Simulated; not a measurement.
**ThS2 (fluorite): a single-point run**

Aim: a sound single-point run of ThS2 (fluorite). The structure is shown as the input types it.

Computed with an electronic-structure code (Kohn-Sham DFT, with the functional, basis and potentials that each input names, unless a step's input says otherwise).

## (1) Starting point

It takes space group Fm-3m (No. 225, cubic). The conventional cell has a = 6.676 Å, b = 6.676 Å, c = 6.676 Å, α = 90.00°, β = 90.00°, γ = 90.00°. Th (site symmetry m-3m) is surrounded by 8 S at 2.89 Å. S (site symmetry -43m) is surrounded by 4 Th at 2.89 Å.

Coordinates:

```
Th S
1.0
     0.00000    3.33783    3.33783
     3.33783    0.00000    3.33783
     3.33783    3.33783    0.00000
Th S
1 2
Direct
  0.00000 0.00000 0.00000
  0.25000 0.25000 0.25000
  0.75000 0.75000 0.75000
```

## (2) Running it

input.yaml

```yaml
crystal:
  lattice:
    - [0.0, 3.3378280531, 3.3378280531]
    - [3.3378280531, 0.0, 3.3378280531]
    - [3.3378280531, 3.3378280531, 0.0]
  atoms:
    - { symbol: Th, position: [0.0, 0.0, 0.0] }
    - { symbol: S, position: [0.25, 0.25, 0.25] }
    - { symbol: S, position: [0.75, 0.75, 0.75] }
basis:
  ecutwfc: 420
  ecutrho_ratio: 4
kpoints:
  mp_grid: { grid: [6, 6, 6] }
hamiltonian:
  xc: pbe
  pseudopotentials: { kind: nc }
scf:
  occupations: { method: gaussian, width: 0.05 }
  max_iter: 100
output:
  forces: true
  stress: true
magnetization:
  spin_polarized: true
  spin_orbit: true
```

The run is started by

```bash
$ dft run input.yaml --threads 2 --pin off --max-ram 3072MiB --backend cpu --events-out ev --progress --plain --runs-dir out
```

Standard output:

```text
Error: 2 input errors — fix all and re-run
  1. inconsistent input (magnetization.spin_orbit, magnetization.noncollinear): true requires noncollinear: true — spin–orbit coupling acts on 2-spinor wavefunctions; set both flags
  2. inconsistent input (magnetization.spin_orbit, hamiltonian.pseudopotentials.kind): true requires a fully-relativistic hamiltonian.pseudopotentials.kind (nc_fr or paw_fr), or kind: all_electron without datasets and paw, which then solves Dirac's equation on LAPW. paw_fr resolves this project's PAW files (source: dft) by j as it reads them
```

Wall time 0.03 s (2 threads of Arm Neoverse V1, shared host); peak memory 0.031 GiB.

## (3) Diagnosis

The program refused the input before any cycle. The line that matters: «2 input errors — fix all and re-run 1. inconsistent input (magnetization.spin_orbit, magnetization.noncollinear): true requires noncollinear: true — spin–orbit coupling acts on 2-spinor wavefunctions; set both flags»

Look at the input: magnetization.spin_orbit is true. The potentials chosen hold no spin-orbit term, or the run isn't non-collinear.

What to do: delete magnetization.spin_orbit (the default then holds).

## (4) The mended run

Other changes include hamiltonian.pseudopotentials, scf.max_iter, magnetization.spin_polarized, output requests.

Edit input.yaml of step 2 so:

```diff
@@ -16,6 +16,4 @@
   xc: pbe
-  pseudopotentials: { kind: nc }
 scf:
   occupations: { method: gaussian, width: 0.05 }
-  max_iter: 100
 output:
@@ -23,4 +21,2 @@
   stress: true
-magnetization:
-  spin_polarized: true
-  spin_orbit: true
+  eigenvalues: true
```

The run is started by

```bash
$ dft run input.yaml --threads 2 --pin off --max-ram 3072MiB --backend cpu --events-out ev --progress --plain --runs-dir out
```

From the output:

```text
[...]
Basis set: ecut = 420 eV, 1459 PW (Γ), exchange–correlation on 64×64×64 points (8 copies of the dense FFT grid, shifted against one another)
[...]
k-points: 16 of 216
[...]
SCF iter   1: F=—  HF=-15043.888214 eV  |F-HF|=—  |Δ(HF+E_count)|=         —  Δρ=3.66e-3  dr2=3.31e-3  ethr=1.77e-3  ⟨swp⟩=5.6  Hψ=1211  notcnv=0
preconditioner: auto → none  [insulator: Δε(μ)=2.609 eV  Ē_g=10.693 eV  σ=0.050 eV  W_gap=1.00  n_scr=14 (ndim 8)  ℏωp=20.2 eV  f_vac=0.033  D(μ)=0.00/eV (n_scr^D=0)  ε∞_Penn≈4.6]
SCF iter   2: F=—  HF=-15043.890323 eV  |F-HF|=—  |Δ(HF+E_count)|=   2.11e-3  Δρ=2.06e-3  dr2=1.18e-3  ethr=1.38e-5  ⟨swp⟩=2.1  Hψ=631  notcnv=0
[...]
SCF iter   5: F=—  HF=-15043.892164 eV  |F-HF|=—  |Δ(HF+E_count)|=   5.43e-5  Δρ=3.81e-5  dr2=7.16e-7  ethr=1.42e-8  ⟨swp⟩=2.2  Hψ=439  notcnv=0
SCF iter   6: F=-15043.892168 eV  HF=-15043.892168 eV  |F-HF|=2.53e-9  |Δ(HF+E_count)|=   3.17e-6  Δρ=9.37e-6  dr2=2.57e-8  ethr=4.17e-10  ⟨swp⟩=4.9  Hψ=1356  notcnv=0
[...]
SCF converged after 6 iterations
Free energy (F): -15043.892168 eV
[...]
E sigma→0 (E₀):  -15043.892168 eV
Fermi energy:    10.098687 eV
[...]
  P = ⅓ Tr σ = -0.0000 GPa (-0.000 kbar)
[...]
```

It took 0.9 s on 2 threads of Arm Neoverse V1, shared host; peak memory 0.33 GiB.

## (5) Results

| quantity | value |
| --- | --- |
| first try | refused |
| cause | spin-orbit request without its set-up |
| second try | converged, 6 SCF cycles |
| energy (zero set by the potentials) | -15043.8922 eV |
| pressure | 0.00 GPa |
| gap on the mesh | 2.60 eV |
| largest force | 0.000 eV/Å |

The second try converges in 6 SCF cycles. The gap of the reference lacks spin-orbit coupling, though the cell holds Th.

The gaps are Kohn-Sham values of a semilocal functional, not quasiparticle or optical gaps. Such gaps usually fall short of the measured ones.
